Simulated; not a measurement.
Task: a short molecular-dynamics run of C3H5I, SMILES C=C(C)I, with the program through its Python package. Give the script and its output. Use: Hartree-Fock, def2-SVP basis, multiplicity 1.

```xyz
9

C    -0.0982    1.2601   -0.4566
C    -0.2445   -0.0344   -0.4145
C     0.2872   -0.8403    0.7039
I    -1.1192   -1.0606   -1.9379
H    -0.5553    1.8714   -1.3114
H     0.3478    1.8830    0.3161
H    -0.4464   -1.4022    1.2254
H     1.1108   -1.5317    0.3455
H     0.8064   -0.1916    1.5124
```

The script, `md.py`:
```python
"""A short Born-Oppenheimer trajectory of C3H5I."""

import dft as az
from ase import Atoms
import numpy as np

atoms = Atoms(["C", "C", "C", "I", "H", "H", "H", "H", "H"], positions=[
    [-0.0982, 1.2601, -0.4566],
    [-0.2445, -0.0344, -0.4145],
    [0.2872, -0.8403, 0.7039],
    [-1.1192, -1.0606, -1.9379],
    [-0.5553, 1.8714, -1.3114],
    [0.3478, 1.883, 0.3161],
    [-0.4464, -1.4022, 1.2254],
    [1.1108, -1.5317, 0.3455],
    [0.8064, -0.1916, 1.5124],
])
system = az.Crystal.molecule_from_ase(atoms)

calc = (
    system.calculation()
    .basis(gaussian="def2-SVP")
    .functional("HF")
    .md("nvt_nose_hoover", timestep=0.5, steps=40, temperature=800, initial_velocities="maxwell_boltzmann", seed=78, thermostat_time=10)
)
frames = []
calc.session().plan().execute(on_event=lambda e: frames.append(e["data"]) if e["event"] == "md_step" else None)
print("t (fs)   E_pot (eV)      E_kin (eV)   T (K)   d(0-1) (A)")
for f in frames[::3]:
    xyz = np.array(f["positions_ang"])
    print(f"{f['time_fs']:6.2f} {f['lagrangian_ev']:14.5f} {f['e_kin_ev']:10.5f} {f['temperature_k']:8.1f} {np.linalg.norm(xyz[0] - xyz[1]):9.4f}")
kept = np.array([f["conserved_ev"] for f in frames])
print(f"conserved energy moves by at most {1000 * np.ptp(kept):.3f} meV")
```

```console
$ python md.py
t (fs)   E_pot (eV)      E_kin (eV)   T (K)   d(0-1) (A)
  0.00   -11239.40459    0.72386    800.0    1.3034
  1.50   -11239.14756    0.47202    521.7    1.3006
  3.00   -11239.10883    0.44024    486.5    1.3036
  4.50   -11239.24714    0.59384    656.3    1.3105
  6.00   -11239.20921    0.58369    645.1    1.3172
  7.50   -11239.02611    0.43616    482.0    1.3214
  9.00   -11239.21058    0.65873    728.0    1.3237
 10.50   -11239.20315    0.72174    797.7    1.3256
 12.00   -11238.95143    0.53947    596.2    1.3276
 13.50   -11238.90902    0.55969    618.6    1.3285
 15.00   -11239.15742    0.89539    989.6    1.3260
 16.50   -11239.36574    1.21383   1341.5    1.3187
 18.00   -11239.04939    0.98526   1088.9    1.3096
 19.50   -11239.03226    1.00556   1111.3    1.3042
conserved energy moves by at most 10.717 meV
```

Total energies depend on the basis set; only differences at equal settings carry meaning. The trajectory is only some femtoseconds long, so its temperature is not equilibrated; where the script doesn't relax first, it starts from a rough generated geometry. def2 sets replace the cores of elements past krypton by effective core potentials. The temperature counts the internal degrees of freedom alone. The whole script took 97 s on 1 thread of Arm Neoverse V2, with other jobs on the host, peak memory 0.27 GiB.

(Lines on the test bed's own set-up are left out of the output.)
